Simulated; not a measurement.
# Mg3C: a trial structure relaxed, part 3 of 4

Where does Mg3C go from the start given, Ni3Sn (D0_19) type (P6_3/mmc, No. 194)?

DFT PBE, scalar-relativistic, plane waves, PAW. Earlier steps stand in the parts before.

### 4 A loose first relaxation (candidate A)

Input file input.yaml:

```yaml
crystal:
  lattice:
    - [8.0358603746, 0.0, 0.0]
    - [-4.0179301873, 6.9592592257, 0.0]
    - [0.0, 0.0, 2.9348982135]
  atoms:
    - { symbol: Mg, position: [0.7886588796, 0.5773177593, 0.25] }
    - { symbol: Mg, position: [0.2113411204, 0.7886588796, 0.75] }
    - { symbol: Mg, position: [0.4226822407, 0.2113411204, 0.25] }
    - { symbol: Mg, position: [0.2113411204, 0.4226822407, 0.75] }
    - { symbol: Mg, position: [0.7886588796, 0.2113411204, 0.25] }
    - { symbol: Mg, position: [0.5773177593, 0.7886588796, 0.75] }
    - { symbol: C, position: [0.3333333333, 0.6666666667, 0.25] }
    - { symbol: C, position: [0.6666666667, 0.3333333333, 0.75] }
basis:
  ecutwfc: 420
kpoints:
  mp_grid: { grid: [3, 3, 6] }
hamiltonian:
  xc: pbe
scf:
  occupations: { method: gaussian, width: 0.1 }
  lower_state_search: "off"
output:
  forces: true
  stress: true
  eigenvalues: true
relax:
  adjacent_minimum: "off"
  f_tol: 0.04
  max_steps: 70
  cell: { stress_tol: 0.4 }
```

Command:

```bash
> dft run input.yaml --threads 1 --pin off --max-ram 2560MiB --backend cpu --events-out ev --progress --plain --runs-dir out
```

The program printed:

```text
Warning: RAYON_NUM_THREADS=1 ignored (pool sized by the plan → 1); use --threads N
Engine: dft, x86_64-unknown-linux-gnu
Pseudopotentials: kind: paw
Pseudopotential: Mg, paw, valence charge 10, recommended cutoff 420 eV (normal), Mg.paw
Pseudopotential: C, paw, valence charge 4, recommended cutoff 420 eV (normal), C.paw
Functional definition: PBE
  parameter kappa = 0.804
  parameter beta = 0.06672455060314922
  exchange = pbe_x(kappa = kappa, mu = beta*pi^2/3)
  correlation = pbe_c(beta = beta)
Crystal: 8 atoms, lattice volume = 164.130 Å³
Basis set: ecut = 420 eV, 3243 PW (Γ), exchange–correlation on 108×108×40 points (8 copies of the dense FFT grid, shifted against one another)
Bands: 42, of which v1, the nominal top of the filled ones, is band 34 counted from 1 (33 counted from 0)
Symmetry: 24 space group operations
Space group: P63/mmc (ITA 194), of the structure as read, at distance tolerance 5.5e-5 Å
k-points: 12 of 54
Non-local potential: Mg, projectors of the file, l = 0: 3, l = 1: 2, l = 2: 1
Non-local potential: C, projectors of the file, l = 0: 2, l = 1: 2, l = 2: 1
PAW form: soft (Blöchl's): semilocal exchange-correlation on the pseudo side does not see the compensation charge
PAW one-centre angular grid: Mg, 110 points (default); XC on 64 Gauss nodes
PAW one-centre angular grid: C, 110 points (default); XC on 64 Gauss nodes
Initial density: superposition of atomic densities (neutral atoms: chi_scale 0, normalization atom), corrected by the library's trained network
Initial wavefunctions: pseudopotential atomic-orbital guess
Functional: x = pbe(κ = 0.804, μ = 0.2195149727645171), c = pbe(β = 0.06672455060314922)
SCF iter   1: F=—  HF=-12040.115938 eV  |F-HF|=—  |Δ(HF+E_count)|=         —  Δρ=7.60e-3  dr2=3.76e-1  ethr=1.77e-3  ⟨swp⟩=8.1  Hψ=2355  notcnv=0
preconditioner: auto → LDOS  [insulator: Δε(μ)=0.174 eV  Ē_g=6.515 eV  σ=0.100 eV  W_gap=0.62  n_scr=32 (ndim 8)  ℏωp=13.0 eV  f_vac=0.025  D(μ)=3.44/eV (n_scr^D=18)  ε∞_Penn≈5.0  β→1.0]
SCF iter   2: F=—  HF=-12040.026196 eV  |F-HF|=—  |Δ(HF+E_count)|=   8.97e-2  Δρ=2.17e-3  dr2=8.97e-3  ethr=5.53e-4  ⟨swp⟩=2.1  Hψ=717  notcnv=0  defer=34
SCF iter   3: F=—  HF=-12040.025919 eV  |F-HF|=—  |Δ(HF+E_count)|=   2.77e-4  Δρ=4.22e-4  dr2=1.23e-3  ethr=1.32e-5  ⟨swp⟩=2.0  Hψ=589  notcnv=0  defer=34
SCF iter   4: F=—  HF=-12040.025844 eV  |F-HF|=—  |Δ(HF+E_count)|=   7.54e-5  Δρ=1.41e-4  dr2=7.40e-5  ethr=1.81e-6  ⟨swp⟩=2.0  Hψ=551  notcnv=0  defer=34
SCF iter   5: F=—  HF=-12040.026005 eV  |F-HF|=—  |Δ(HF+E_count)|=   1.61e-4  Δρ=2.65e-5  dr2=1.95e-6  ethr=1.09e-7  ⟨swp⟩=2.0  Hψ=583  notcnv=0  defer=34
SCF iter   6: F=-12040.026004 eV  HF=-12040.026004 eV  |F-HF|=1.95e-8  |Δ(HF+E_count)|=   4.82e-7  Δρ=4.38e-6  dr2=5.59e-8  ethr=1.47e-10  ⟨swp⟩=10.8  Hψ=2417  notcnv=0
SCF 1 converged in 6 iterations: F = -12040.026004 eV  dr2 = 5.59e-8
relax step   1: F+E_penalty+E_count = -12040.02600436 eV  Δ(F+E_penalty+E_count) = +0.000e0 eV  max|allowed force component| = 2.587e-1 eV/Å  Δτ_max = 0.0000 Å  P = +0.493 GPa  Ω = 164.130 Å³  (6 SCF iters, dr2 threshold 1.00e-7 eV, accepted)
Crystal: 8 atoms, lattice volume = 167.581 Å³
Basis set: ecut = 420 eV, 3281 PW (Γ), exchange–correlation on 108×108×40 points (8 copies of the dense FFT grid, shifted against one another)
Initial density: handed on by an earlier stage of this run
Initial wavefunctions: those handed on with the density
iter 1 solved again at ethr=1.03e-5 eV; its pass at ethr=3.10e-3 eV (dr2=7.03e-3 eV) is discarded
SCF iter   1: F=—  HF=-12040.087935 eV  |F-HF|=—  |Δ(HF+E_count)|=         —  Δρ=2.52e-3  dr2=7.16e-3  ethr=1.03e-5  ⟨swp⟩=2.1  Hψ=2733  notcnv=0
preconditioner: auto → LDOS  [metal: Δε(μ)=0.036 eV  Ē_g=6.451 eV  σ=0.100 eV  W_gap=0.20  n_scr=32 (ndim 8)  ℏωp=12.8 eV  f_vac=0.036  D(μ)=5.32/eV (n_scr^D=32)  β→1.0]
SCF iter   2: F=—  HF=-12040.087971 eV  |F-HF|=—  |Δ(HF+E_count)|=   3.62e-5  Δρ=3.66e-4  dr2=4.30e-4  ethr=1.03e-5  ⟨swp⟩=2.0  Hψ=621  notcnv=0
SCF iter   3: F=—  HF=-12040.088272 eV  |F-HF|=—  |Δ(HF+E_count)|=   3.01e-4  Δρ=9.92e-5  dr2=5.17e-5  ethr=6.32e-7  ⟨swp⟩=1.9  Hψ=559  notcnv=0
SCF iter   4: F=—  HF=-12040.088272 eV  |F-HF|=—  |Δ(HF+E_count)|=   5.38e-7  Δρ=3.07e-5  dr2=2.19e-6  ethr=7.60e-8  ⟨swp⟩=2.2  Hψ=644  notcnv=0
SCF iter   5: F=-12040.088272 eV  HF=-12040.088272 eV  |F-HF|=2.46e-7  |Δ(HF+E_count)|=   1.48e-7  Δρ=1.51e-5  dr2=2.65e-7  ethr=1.18e-9  ⟨swp⟩=6.2  Hψ=1864  notcnv=0
SCF 2 converged in 5 iterations: F = -12040.088272 eV  dr2 = 2.65e-7
relax step   2: F+E_penalty+E_count = -12040.08827215 eV  Δ(F+E_penalty+E_count) = -6.227e-2 eV  max|allowed force component| = 3.583e-1 eV/Å  Δτ_max = 0.0410 Å  P = -0.551 GPa  Ω = 167.581 Å³  energy of the carried Pulay correction = -1.380e-3 eV  (5 SCF iters, dr2 threshold 8.00e-7 eV, accepted)
Crystal: 8 atoms, lattice volume = 159.584 Å³
Basis set: ecut = 420 eV, 3065 PW (Γ), exchange–correlation on 108×108×40 points (8 copies of the dense FFT grid, shifted against one another)
iter 1 solved again at ethr=7.36e-6 eV; its pass at ethr=3.10e-3 eV (dr2=5.01e-3 eV) is discarded
SCF iter   1: F=—  HF=-12040.160053 eV  |F-HF|=—  |Δ(HF+E_count)|=         —  Δρ=2.49e-3  dr2=5.10e-3  ethr=7.36e-6  ⟨swp⟩=2.0  Hψ=2370  notcnv=0
preconditioner: auto → LDOS  [metal: Δε(μ)=0.072 eV  Ē_g=6.532 eV  σ=0.100 eV  W_gap=0.36  n_scr=32 (ndim 8)  ℏωp=13.1 eV  f_vac=0.021  D(μ)=5.57/eV (n_scr^D=44)  β→1.0]
SCF iter   2: F=—  HF=-12040.160373 eV  |F-HF|=—  |Δ(HF+E_count)|=   3.20e-4  Δρ=3.33e-4  dr2=1.91e-4  ethr=7.36e-6  ⟨swp⟩=2.1  Hψ=652  notcnv=0
SCF iter   3: F=—  HF=-12040.160687 eV  |F-HF|=—  |Δ(HF+E_count)|=   3.15e-4  Δρ=9.09e-5  dr2=2.69e-5  ethr=2.81e-7  ⟨swp⟩=2.9  Hψ=783  notcnv=0
SCF iter   4: F=—  HF=-12040.160688 eV  |F-HF|=—  |Δ(HF+E_count)|=   6.96e-7  Δρ=3.52e-5  dr2=1.89e-6  ethr=3.96e-8  ⟨swp⟩=2.2  Hψ=819  notcnv=0
SCF iter   5: F=-12040.160687 eV  HF=-12040.160687 eV  |F-HF|=1.39e-7  |Δ(HF+E_count)|=   7.57e-7  Δρ=1.04e-5  dr2=2.05e-7  ethr=1.18e-9  ⟨swp⟩=6.1  Hψ=1891  notcnv=0
SCF 3 converged in 5 iterations: F = -12040.160687 eV  dr2 = 2.05e-7
relax step   3: F+E_penalty+E_count = -12040.16068718 eV  Δ(F+E_penalty+E_count) = -7.242e-2 eV  max|allowed force component| = 6.997e-2 eV/Å  Δτ_max = 0.0520 Å  P = +0.346 GPa  Ω = 159.584 Å³  energy of the carried Pulay correction = +1.862e-3 eV  (5 SCF iters, dr2 threshold 8.00e-7 eV, accepted)
Crystal: 8 atoms, lattice volume = 158.940 Å³
iter 1 solved again at ethr=2.15e-5 eV; its pass at ethr=3.10e-3 eV (dr2=1.46e-2 eV) is discarded
SCF iter   1: F=—  HF=-12040.171079 eV  |F-HF|=—  |Δ(HF+E_count)|=         —  Δρ=2.03e-3  dr2=1.50e-2  ethr=2.15e-5  ⟨swp⟩=1.0  Hψ=2239  notcnv=0
preconditioner: auto → LDOS  [metal: Δε(μ)=0.058 eV  Ē_g=6.487 eV  σ=0.100 eV  W_gap=0.31  n_scr=32 (ndim 8)  ℏωp=13.2 eV  f_vac=0.019  D(μ)=4.35/eV (n_scr^D=20)  β→1.0]
SCF iter   2: F=—  HF=-12040.168578 eV  |F-HF|=—  |Δ(HF+E_count)|=   2.50e-3  Δρ=2.50e-4  dr2=2.59e-4  ethr=2.15e-5  ⟨swp⟩=2.0  Hψ=612  notcnv=0
SCF iter   3: F=—  HF=-12040.168803 eV  |F-HF|=—  |Δ(HF+E_count)|=   2.25e-4  Δρ=8.87e-5  dr2=2.45e-5  ethr=3.80e-7  ⟨swp⟩=2.0  Hψ=622  notcnv=0
SCF iter   4: F=—  HF=-12040.168802 eV  |F-HF|=—  |Δ(HF+E_count)|=   6.29e-7  Δρ=1.94e-5  dr2=1.71e-6  ethr=3.60e-8  ⟨swp⟩=2.0  Hψ=626  notcnv=0
SCF iter   5: F=-12040.168802 eV  HF=-12040.168802 eV  |F-HF|=1.20e-8  |Δ(HF+E_count)|=   2.50e-7  Δρ=4.36e-6  dr2=5.01e-8  ethr=1.18e-9  ⟨swp⟩=6.2  Hψ=1809  notcnv=0
SCF 4 converged in 5 iterations: F = -12040.168802 eV  dr2 = 5.01e-8
relax step   4: F+E_penalty+E_count = -12040.16880172 eV  Δ(F+E_penalty+E_count) = -8.115e-3 eV  max|allowed force component| = 1.016e-2 eV/Å  Δτ_max = 0.0152 Å  P = -0.048 GPa  Ω = 158.940 Å³  energy of the carried Pulay correction = +2.131e-3 eV  (5 SCF iters, dr2 threshold 8.00e-7 eV, accepted)
Crystal: 8 atoms, lattice volume = 156.231 Å³
Basis set: ecut = 420 eV, 3053 PW (Γ), exchange–correlation on 108×108×40 points (8 copies of the dense FFT grid, shifted against one another)
iter 1 solved again at ethr=1.63e-5 eV; its pass at ethr=3.10e-3 eV (dr2=1.11e-2 eV) is discarded
SCF iter   1: F=—  HF=-12040.170211 eV  |F-HF|=—  |Δ(HF+E_count)|=         —  Δρ=1.89e-3  dr2=1.11e-2  ethr=1.63e-5  ⟨swp⟩=1.0  Hψ=2637  notcnv=0
preconditioner: auto → LDOS  [insulator: Δε(μ)=0.179 eV  Ē_g=6.536 eV  σ=0.100 eV  W_gap=0.71  n_scr=32 (ndim 8)  ℏωp=13.3 eV  f_vac=0.013  D(μ)=2.52/eV (n_scr^D=12)  ε∞_Penn≈5.1  β→1.0]
SCF iter   2: F=—  HF=-12040.169208 eV  |F-HF|=—  |Δ(HF+E_count)|=   1.00e-3  Δρ=1.03e-3  dr2=2.99e-3  ethr=1.63e-5  ⟨swp⟩=2.0  Hψ=624  notcnv=0
SCF iter   3: F=—  HF=-12040.168617 eV  |F-HF|=—  |Δ(HF+E_count)|=   5.90e-4  Δρ=1.30e-4  dr2=5.28e-5  ethr=4.39e-6  ⟨swp⟩=2.0  Hψ=622  notcnv=0
SCF iter   4: F=—  HF=-12040.168845 eV  |F-HF|=—  |Δ(HF+E_count)|=   2.27e-4  Δρ=3.48e-5  dr2=5.15e-6  ethr=7.76e-8  ⟨swp⟩=2.0  Hψ=624  notcnv=0
SCF iter   5: F=-12040.168844 eV  HF=-12040.168844 eV  |F-HF|=6.46e-9  |Δ(HF+E_count)|=   9.13e-7  Δρ=1.01e-5  dr2=2.06e-7  ethr=7.80e-10  ⟨swp⟩=7.0  Hψ=2016  notcnv=0
SCF 5 converged in 5 iterations: F = -12040.168844 eV  dr2 = 2.06e-7
relax step   5: F+E_penalty+E_count = -12040.16884360 eV  Δ(F+E_penalty+E_count) = -4.188e-5 eV  max|allowed force component| = 1.900e-2 eV/Å  Δτ_max = 0.0208 Å  P = -0.115 GPa  Ω = 156.231 Å³  energy of the carried Pulay correction = +3.270e-3 eV  (5 SCF iters, dr2 threshold 5.30e-7 eV, rejected (line search))
Crystal: 8 atoms, lattice volume = 157.423 Å³
iter 1 solved again at ethr=7.31e-6 eV; its pass at ethr=3.10e-3 eV (dr2=4.97e-3 eV) is discarded
SCF iter   1: F=—  HF=-12040.173070 eV  |F-HF|=—  |Δ(HF+E_count)|=         —  Δρ=1.22e-3  dr2=4.96e-3  ethr=7.31e-6  ⟨swp⟩=1.1  Hψ=2207  notcnv=0
preconditioner: auto → LDOS  [metal: Δε(μ)=0.085 eV  Ē_g=6.554 eV  σ=0.100 eV  W_gap=0.44  n_scr=32 (ndim 8)  ℏωp=13.2 eV  f_vac=0.013  D(μ)=3.70/eV (n_scr^D=20)  β→1.0]
SCF iter   2: F=—  HF=-12040.172322 eV  |F-HF|=—  |Δ(HF+E_count)|=   7.48e-4  Δρ=1.98e-4  dr2=9.07e-5  ethr=7.30e-6  ⟨swp⟩=2.0  Hψ=620  notcnv=0
SCF iter   3: F=—  HF=-12040.172556 eV  |F-HF|=—  |Δ(HF+E_count)|=   2.34e-4  Δρ=5.63e-5  dr2=1.00e-5  ethr=1.33e-7  ⟨swp⟩=2.0  Hψ=622  notcnv=0
SCF iter   4: F=—  HF=-12040.172554 eV  |F-HF|=—  |Δ(HF+E_count)|=   2.71e-6  Δρ=1.63e-5  dr2=1.70e-6  ethr=1.48e-8  ⟨swp⟩=2.0  Hψ=622  notcnv=0
SCF iter   5: F=—  HF=-12040.172551 eV  |F-HF|=—  |Δ(HF+E_count)|=   2.07e-6  Δρ=3.45e-6  dr2=4.98e-8  ethr=2.50e-9  ⟨swp⟩=2.0  Hψ=577  notcnv=0
SCF iter   6: F=-12040.172551 eV  HF=-12040.172551 eV  |F-HF|=1.07e-9  |Δ(HF+E_count)|=   2.71e-9  Δρ=1.33e-6  dr2=2.74e-9  ethr=7.53e-12  ⟨swp⟩=5.4  Hψ=1799  notcnv=0
SCF 6 converged in 6 iterations: F = -12040.172551 eV  dr2 = 2.74e-9
relax step   6: F+E_penalty+E_count = -12040.17255149 eV  Δ(F+E_penalty+E_count) = -3.750e-3 eV  max|allowed force component| = 1.922e-3 eV/Å  Δτ_max = 0.0089 Å  P = +0.020 GPa  Ω = 157.423 Å³  energy of the carried Pulay correction = +2.766e-3 eV  (6 SCF iters, accepted)
Basis set: ecut = 420 eV, 3053 PW (Γ), exchange–correlation on 108×108×48 points (8 copies of the dense FFT grid, shifted against one another)
Initial wavefunctions: pseudopotential atomic-orbital guess (no wavefunctions were taken with the density)
iter 1 solved again at ethr=1.44e-8 eV; its pass at ethr=3.10e-3 eV (dr2=9.82e-6 eV) is discarded
SCF iter   1: F=—  HF=-12040.172044 eV  |F-HF|=—  |Δ(HF+E_count)|=         —  Δρ=1.13e-4  dr2=2.03e-6  ethr=1.44e-8  ⟨swp⟩=4.0  Hψ=3537  notcnv=0
preconditioner: auto → LDOS  [metal: Δε(μ)=0.095 eV  Ē_g=6.540 eV  σ=0.100 eV  W_gap=0.48  n_scr=32 (ndim 8)  ℏωp=13.2 eV  f_vac=0.013  D(μ)=3.55/eV (n_scr^D=18)  β→1.0]
SCF iter   2: F=—  HF=-12040.172083 eV  |F-HF|=—  |Δ(HF+E_count)|=   3.86e-5  Δρ=9.01e-6  dr2=9.76e-8  ethr=2.98e-9  ⟨swp⟩=2.3  Hψ=713  notcnv=0
SCF iter   3: F=—  HF=-12040.172083 eV  |F-HF|=—  |Δ(HF+E_count)|=   3.11e-9  Δρ=2.80e-6  dr2=7.72e-9  ethr=7.53e-12  ⟨swp⟩=7.3  Hψ=2243  notcnv=0
SCF iter   4: F=-12040.172083 eV  HF=-12040.172083 eV  |F-HF|=2.58e-10  |Δ(HF+E_count)|=   4.71e-9  Δρ=4.83e-7  dr2=3.81e-10  ethr=7.53e-12  ⟨swp⟩=4.0  Hψ=1486  notcnv=0
SCF 7 converged in 4 iterations: F = -12040.172083 eV  dr2 = 3.81e-10
relax step   7: F+E_penalty+E_count = -12040.17208301 eV  Δ(F+E_penalty+E_count) = +4.685e-4 eV  max|allowed force component| = 2.146e-3 eV/Å  Δτ_max = 0.0000 Å  P = +0.008 GPa  Ω = 157.423 Å³  stress off target by 8.79e-2 GPa  SCF on the basis re-selected at this cell (its energy is not comparable with the rows above)  (4 SCF iters)
basis re-selected at this cell: Δ(F+E_penalty+E_count) = +4.685e-4 eV, ΔP = -0.012 GPa vs the last step (what re-selecting the basis moved, of the pressure what is left beyond the Pulay correction that the steps carried, after the strain that the cell walked since its last selection, with what the two solves' SCF thresholds leave and, on support functions, any second-order correction that the steps lacked; it is no measure of the basis error at this ecutwfc). The dense FFT grid was sized anew with the basis: this SCF ran on 54×54×24 points, the steps before it on 54×54×20, so part of this shift can come from that change (see relax.cell in the input reference). This SCF's stress stands 8.79e-2 GPa from its target on what of the cell is left free (relax.cell.stress_tol is 4.00e-1 GPa) and its largest allowed force component is 2.15e-3 eV/Å (relax.f_tol is 4.00e-2 eV/Å): within both
SCF converged after 4 iterations
Free energy (F): -12040.172083 eV
Harris-Foulkes:  -12040.172083 eV  (|F-HF|=2.58e-10)
Internal energy: -12040.154329 eV  (E = F + TS)
E sigma→0 (E₀):  -12040.163206 eV
Entropy (-TS):   -0.017754 eV (-2.219 meV/atom)
Fermi energy:    5.347773 eV
--- Per-component energies (eV) ---
  E_band       = -2153.568140
  E_kinetic    = 619.637030
  E_local      = -10709.599986  (includes V_loc(G=0)·N_el)
  E_nonlocal   = 627.487075
  E_hartree    = 3911.882004
  E_xc         = -265.999768
  E_vxc        = -338.220034  (∫ρ·V_xc dr)
  E_paw        = -1949.830885  (= ΣΔE_a)
  E_vpaw       = -176.635687  (= ΣTr[D̂ρ^β])
  E_aug_tail   = 0.000006  (compensation charges beyond the density's cutoff)
  E_ewald      = -4273.729804
  E_smearing   = -0.017754  (= −TS)
  E_closure    = -0.000000  (closes the sum)
  Σ components = -12040.172083   (vs F -12040.172083, Δ=0.00e0)
--- Forces (eV/Å), atoms counted from 1 ---
  atom   1  Mg     0.00000000     0.00214611    -0.00000000
  atom   2  Mg    -0.00185859     0.00107306     0.00000000
  atom   3  Mg    -0.00185859    -0.00107306     0.00000000
  atom   4  Mg    -0.00000000    -0.00214611     0.00000000
  atom   5  Mg     0.00185859    -0.00107306     0.00000000
  atom   6  Mg     0.00185859     0.00107306     0.00000000
  atom   7  C     -0.00000000     0.00000000     0.00000000
  atom   8  C     -0.00000000    -0.00000000    -0.00000000
  max |Σ_I F_I| component: 5.29e-17 eV/Å
--- Stress (GPa, compression-positive) ---
       -0.031431      -0.000000       0.000000
       -0.000000      -0.031431       0.000000
        0.000000       0.000000       0.087919
  P = ⅓ Tr σ = 0.0084 GPa (0.084 kbar)
--- Band table (eV; the first three rows and the last of 12) ---
  k-point 0: bands = ["-70.3610", "-70.3590", "-70.3574", "-70.3574", "-70.3563", "-70.3563", "-37.1807", "-37.1807", "-37.1726", "-37.1715", "-37.1715", "-37.1527", "-37.1105", "-37.1018", "-37.0742", "-37.0738", "-37.0738", "-37.0711", "-37.0711", "-37.0686", "-37.0686", "-37.0684", "-37.0658", "-37.0658", "-5.5133", "-5.1016", "0.8152", "0.8152", "1.4524", "1.4768", "1.4768", "4.7375", "4.7375", "5.7483", "5.8371", "6.7393", "7.0585", "7.0585", "7.8440", "8.9966", "8.9966", "10.0235"]
  k-point 1: bands = ["-70.3604", "-70.3587", "-70.3568", "-70.3568", "-70.3560", "-70.3560", "-37.1795", "-37.1795", "-37.1715", "-37.1715", "-37.1707", "-37.1535", "-37.1091", "-37.1018", "-37.0805", "-37.0758", "-37.0753", "-37.0753", "-37.0733", "-37.0733", "-37.0724", "-37.0724", "-37.0704", "-37.0704", "-5.2060", "-4.8232", "1.1851", "1.1851", "1.8085", "1.8546", "1.8546", "4.1863", "4.3793", "4.9976", "4.9976", "7.2017", "7.2017", "7.2622", "8.2409", "9.3258", "9.3258", "10.1737"]
  k-point 2: bands = ["-70.3592", "-70.3581", "-70.3558", "-70.3558", "-70.3553", "-70.3553", "-37.1766", "-37.1766", "-37.1719", "-37.1719", "-37.1659", "-37.1560", "-37.1062", "-37.1032", "-37.0920", "-37.0905", "-37.0879", "-37.0879", "-37.0865", "-37.0865", "-37.0713", "-37.0713", "-37.0698", "-37.0698", "-4.4007", "-4.1247", "1.7661", "1.8428", "2.2057", "2.2057", "2.8269", "2.8269", "3.3768", "5.6435", "5.6435", "7.2964", "7.2964", "7.9227", "8.5406", "9.1615", "9.1615", "9.2953"]
  k-point 11: bands = ["-70.3582", "-70.3582", "-70.3551", "-70.3551", "-70.3551", "-70.3551", "-37.1737", "-37.1737", "-37.1732", "-37.1732", "-37.1609", "-37.1609", "-37.1030", "-37.1030", "-37.0992", "-37.0992", "-37.0948", "-37.0948", "-37.0932", "-37.0932", "-37.0698", "-37.0698", "-37.0694", "-37.0694", "-3.7162", "-3.7162", "0.7206", "0.7206", "3.0661", "3.0661", "3.3394", "3.3394", "5.6546", "5.6546", "6.0279", "6.0279", "7.5265", "7.5265", "7.9995", "7.9995", "8.4265", "8.4265"]
--- Relaxed structure (6 steps of the walk, 5 accepted, 1 SCFs on fresh bases) ---
  F+E_penalty+E_count = -12040.17208301 eV   max|allowed force component| = 2.146e-3 eV/Å   (the final SCF, on the basis selected at the relaxed cell)
  cell:  # Å, volume = 157.4227 Å³
    - [7.700116038992151, 1.413340244289279e-34, -9.657825002643408e-34]
    - [-3.8500580194960756, 6.668496101855211, 8.09288198330949e-34]
    - [-3.527280468446441e-34, 1.3764996950034889e-34, 3.065789130529947]
  atoms:
    - { symbol: Mg, position: [0.7911828498676632, 0.5823656997353265, 0.24999999999999997] }
    - { symbol: Mg, position: [0.20881715013233676, 0.7911828498676632, 0.75] }
    - { symbol: Mg, position: [0.41763430026467363, 0.2088171501323368, 0.24999999999999997] }
    - { symbol: Mg, position: [0.2088171501323368, 0.4176343002646736, 0.75] }
    - { symbol: Mg, position: [0.7911828498676633, 0.2088171501323368, 0.24999999999999997] }
    - { symbol: Mg, position: [0.5823656997353265, 0.7911828498676632, 0.75] }
    - { symbol: C, position: [0.33333333333333337, 0.6666666666666669, 0.24999999999999997] }
    - { symbol: C, position: [0.6666666666666667, 0.3333333333333333, 0.75] }
```

It took 39 s on 1 thread of Intel Xeon Platinum 8259CL at 2.50GHz (Skylake/Cascade Lake), shared host; peak memory 0.47 GiB.

Relaxation path:

| step | E - E(step 1) (eV/cell) | largest force component (eV/Å) | pressure (GPa) | volume (Å³) |
| --- | --- | --- | --- | --- |
| 1 | 0.0000 | 0.2587 | 0.49 | 164.13 |
| 2 | -0.0623 | 0.3583 | -0.55 | 167.58 |
| 3 | -0.1347 | 0.0700 | 0.35 | 159.58 |
| 4 | -0.1428 | 0.0102 | -0.05 | 158.94 |
| 5 | -0.1428 | 0.0190 | -0.11 | 156.23 |
| 6 | -0.1465 | 0.0019 | 0.02 | 157.42 |
| 7 | -0.1461 | 0.0021 | 0.01 | 157.42 |

Step 1 is the start. Step 7 repeats the geometry before it on a plane-wave basis chosen anew for that cell, so its energy need not be comparable with the rows above. Step 5 was tried and not accepted.

|  | before | after | change |
| --- | --- | --- | --- |
| a (Å) | 8.036 | 7.700 | -4.2 % |
| b (Å) | 8.036 | 7.700 | -4.2 % |
| c (Å) | 2.935 | 3.066 | +4.5 % |
| volume (Å³/atom) | 20.52 | 19.68 | -4.1 % |
| shortest distance (Å) | 2.244 | 2.260 | +0.7 % |
| space group (0.01 Å) | P6_3/mmc | P6_3/mmc | same |

Forces and stress were held to the start's 24 operations: a distortion of lower symmetry was not tested.

(Continued in part 4 of 4.)
